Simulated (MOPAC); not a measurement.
# AM1 run of Si2NH6Cl (SMILES [SiH3]N[SiH2]Cl)

Aim: the vertical ionisation energy of Si2NH6Cl at AM1, from 2 runs. 

The calculation is run with MOPAC 23.2.5.

14 further runs of the same task are left out: 14 set aside as unsound or not needed.

## 1. Starting point

Si2NH6Cl has 10 atoms, charge 0, and is taken as a singlet. SMILES: `[SiH3]N[SiH2]Cl`. The shape was relaxed beforehand at AM1. This is one conformer, not always the lowest.

Bond lengths: Si1–N2 1.725 Å, N2–Si3 1.697 Å, Si3–Cl4 2.098 Å, Si1–H5 1.466 Å, Si1–H6 1.467 Å, Si1–H7 1.468 Å, N2–H8 0.990 Å, Si3–H9 1.464 Å, Si3–H10 1.464 Å. Some angles: Si1–N2–Si3 132.5°, N2–Si3–Cl4 108.3°, Si1–N2–H8 112.8°, Si3–N2–H8 114.5°, N2–Si1–H5 112.0°, N2–Si1–H6 112.1°, N2–Si1–H7 111.0°, N2–Si3–H9 113.5°, N2–Si3–H10 112.1°, Cl4–Si3–H9 106.8°.

## 2. Vibrational wavenumbers at AM1

Input file clh6nsi2.mop:

```
AM1 FORCE THERMO THREADS=1 AUX(PRECISION=6)
ClH6NSi2

Si -0.392218 1 1.453489 1 0.464240 1
N 0.163848 1 -0.176575 1 0.552466 1
Si 0.528926 1 -1.330258 1 -0.637680 1
Cl -1.248174 1 -2.304097 1 -1.179320 1
H -0.427129 1 1.948401 1 -0.915262 1
H -1.737363 1 1.608188 1 1.028722 1
H 0.479886 1 2.349482 1 1.233022 1
H 0.229644 1 -0.510021 1 1.482454 1
H 1.083657 1 -0.749458 1 -1.861117 1
H 1.446483 1 -2.359351 1 -0.145758 1
```

Started as:

```sh
$ mopac clh6nsi2.mop
```

clh6nsi2.out:

```text
MOPAC v23.2.5
AM1 CALCULATION RESULTS
[...]
           Empirical Formula: H6 N Si2 Cl  =    10 atoms
      MOLECULAR POINT GROUP   :   C1
[...]
 DIPOLE           X         Y         Z       TOTAL
 POINT-CHG.    -0.772    -0.682     2.229     2.456
 HYBRID         0.337    -0.737    -0.093     0.816
 SUM           -0.436    -1.419     2.136     2.601
          GRADIENT NORM =   0.05769
[...]
         ENERGY IS NOT MEANINGFULL. ZERO POINT ENERGY PRINTED
[...]
 FREQUENCY           -20.04         Si 1 -- H  7         +31.5% (-99.9%)      0.1%
[...]
 FREQUENCY            51.60         Si 1 -- N  2         +20.9% (641.7%)      0.5%
[...]
 FREQUENCY          2229.69         Si 3 -- H  9         +98.5% ( 99.6%)    100.0%
[...]
 FREQUENCY          2235.77         Si 1 -- H  6         +46.9% ( 68.5%)     97.7%
[...]
 FREQUENCY          2244.06         Si 1 -- H  5         +91.1% ( 95.2%)     99.8%
[...]
 FREQUENCY          3498.43         N  2 -- H  8         +99.0% (100.0%)    100.0%
[...]
   TEMP. (K)   PARTITION FUNCTION   H.O.F.    ENTHALPY  HEAT CAPACITY ENTROPY
                                   KCAL/MOL   CAL/MOLE    CAL/K/MOL  CAL/K/MOL
 298.00  VIB.     0.2172D+03                  2756.8167    18.2557    19.9441
         ROT.     0.2268D+06                   888.2803     2.9808    27.4868
         INT.     0.4927D+08                  3645.0970    21.2365    47.4309
         TRA.     0.1141D+28                  1480.4672     4.9680    40.0450
         TOT.                      -75.329    5125.5642    26.2045    87.4759
 200.00  VIB.     0.4649D+02                  1267.9884    11.9861    13.9693
         ROT.     0.1247D+06                   596.1613     2.9808    26.2982
[...]
           FORCE CONSTANT IN CARTESIAN COORDINATES (Millidynes/A)
    ATOM   CHEMICAL       X               Y               Z
   NUMBER   SYMBOL  FORCE CONSTANT  FORCE CONSTANT  FORCE CONSTANT
      1      Si        5.796386        4.501519        4.170604
      2       N        8.141788        8.859061        1.600946
      3      Si        5.068298        5.447523        2.755501
      4      Cl        0.196226        0.297089        1.477620
      5       H        0.699194        2.479413        0.267161
      6       H        0.691182        0.624237        2.094750
      7       H        0.663014        1.051280        1.701259
      8       H        1.846010        5.927793        0.212908
      9       H        0.496402        2.015187        0.932139
     10       H        2.323387        0.503450        0.607428
[...]
 * JOB ENDED NORMALLY *
[...]
```

Run time: 0.08 s. Hardware: 1 thread of Intel Xeon 6975P-C (Granite Rapids), shared host.

## 3. The doublet cation: the energy at AM1

Input file job.mop:

```
AM1 DISP UHF CHARGE=1 1SCF THREADS=1 AUX(PRECISION=6)
ClH6NSi2, AM1

Si    -0.392218 1     1.453489 1     0.464240 1
N      0.163848 1    -0.176575 1     0.552466 1
Si     0.528926 1    -1.330258 1    -0.637680 1
Cl    -1.248174 1    -2.304097 1    -1.179320 1
H     -0.427129 1     1.948401 1    -0.915262 1
H     -1.737363 1     1.608188 1     1.028722 1
H      0.479886 1     2.349482 1     1.233022 1
H      0.229644 1    -0.510021 1     1.482454 1
H      1.083657 1    -0.749458 1    -1.861117 1
H      1.446483 1    -2.359351 1    -0.145758 1
```

Started as:

```sh
$ mopac job.mop
```

job.out:

```text
MOPAC v23.2.5
AM1 CALCULATION RESULTS
[...]
           Empirical Formula: H6 N Si2 Cl  =    10 atoms
      MOLECULAR POINT GROUP   :   C1
[...]
     SCF FIELD WAS ACHIEVED
[...]
                              SUM =        147.75192 KCAL/MOL = FINAL HEAT OF FORMATION
          TOTAL ENERGY            =       -823.69497 EV
          ELECTRONIC ENERGY       =      -2258.28749 EV
          CORE-CORE REPULSION     =       1434.59252 EV
          COSMO AREA              =        145.64 SQUARE ANGSTROMS
          COSMO VOLUME            =        142.59 CUBIC ANGSTROMS
          IONIZATION POTENTIAL    =         15.888323 EV
          ALPHA SOMO LUMO (EV)    =        -15.980 -5.710
          BETA  SOMO LUMO (EV)    =        -15.888 -8.936
          NO. OF ALPHA ELECTRONS  =         13
          NO. OF BETA  ELECTRONS  =         12
          MOLECULAR WEIGHT        =        111.6781         POINT GROUP:  C1
[...]
                             CARTESIAN COORDINATES
   1   Si       -0.392218000     1.453489000     0.464240000
   2    N        0.163848000    -0.176575000     0.552466000
   3   Si        0.528926000    -1.330258000    -0.637680000
   4   Cl       -1.248174000    -2.304097000    -1.179320000
   5    H       -0.427129000     1.948401000    -0.915262000
   6    H       -1.737363000     1.608188000     1.028722000
   7    H        0.479886000     2.349482000     1.233022000
   8    H        0.229644000    -0.510021000     1.482454000
   9    H        1.083657000    -0.749458000    -1.861117000
  10    H        1.446483000    -2.359351000    -0.145758000
           Empirical Formula: H6 N Si2 Cl  =    10 atoms
[...]
              NET ATOMIC CHARGES AND DIPOLE CONTRIBUTIONS
  ATOM NO.   TYPE          CHARGE      No. of ELECS.   s-Pop       p-Pop
    1         Si           0.803479        3.1965     0.85366     2.34286
    2          N          -0.441109        5.4411     1.58696     3.85414
    3         Si           0.936665        3.0633     0.84386     2.21948
    4         Cl          -0.175848        7.1758     1.98355     5.19230
    5          H          -0.090843        1.0908     1.09084
    6          H          -0.036058        1.0361     1.03606
    7          H          -0.046987        1.0470     1.04699
    8          H           0.253413        0.7466     0.74659
    9          H          -0.099296        1.0993     1.09930
   10          H          -0.103415        1.1034     1.10341
 DIPOLE           X         Y         Z       TOTAL
 POINT-CHG.     2.589     4.566     3.095     6.094
 HYBRID         0.087    -0.395     1.023     1.100
 SUM            2.676     4.171     4.118     6.443
[...]
                    (S**2)  =    0.774955
[...]
 * JOB ENDED NORMALLY *
[...]
```

It took 0.04 s on 1 thread of Intel Xeon 6975P-C (Granite Rapids), shared host.

## 4. Summary of results

At AM1:

| quantity | value |
| --- | --- |
| run 2, AM1: heat of formation | -75.3 kcal/mol |
| run 2, AM1: lowest harmonic wavenumber | 20i cm⁻¹ (imaginary) |
| run 2, AM1: highest harmonic wavenumber | 3498 cm⁻¹ |
| doublet cation: total energy | -30.27023 Eh |
| doublet cation: HOMO energy (over α and β) | -15.89 eV |
| doublet cation: LUMO energy (over α and β) | -8.94 eV |
| doublet cation: heat of formation | 147.8 kcal/mol |
| doublet cation: ⟨S²⟩ | 0.775 |
| vertical ionisation energy (to the doublet cation) | 9.674 eV |

**Reading.** The vertical ionisation energy comes to 9.67 eV (933 kJ/mol). 1 mode is imaginary (lowest 20i cm⁻¹); so small a value may be numerical noise or a very soft motion.
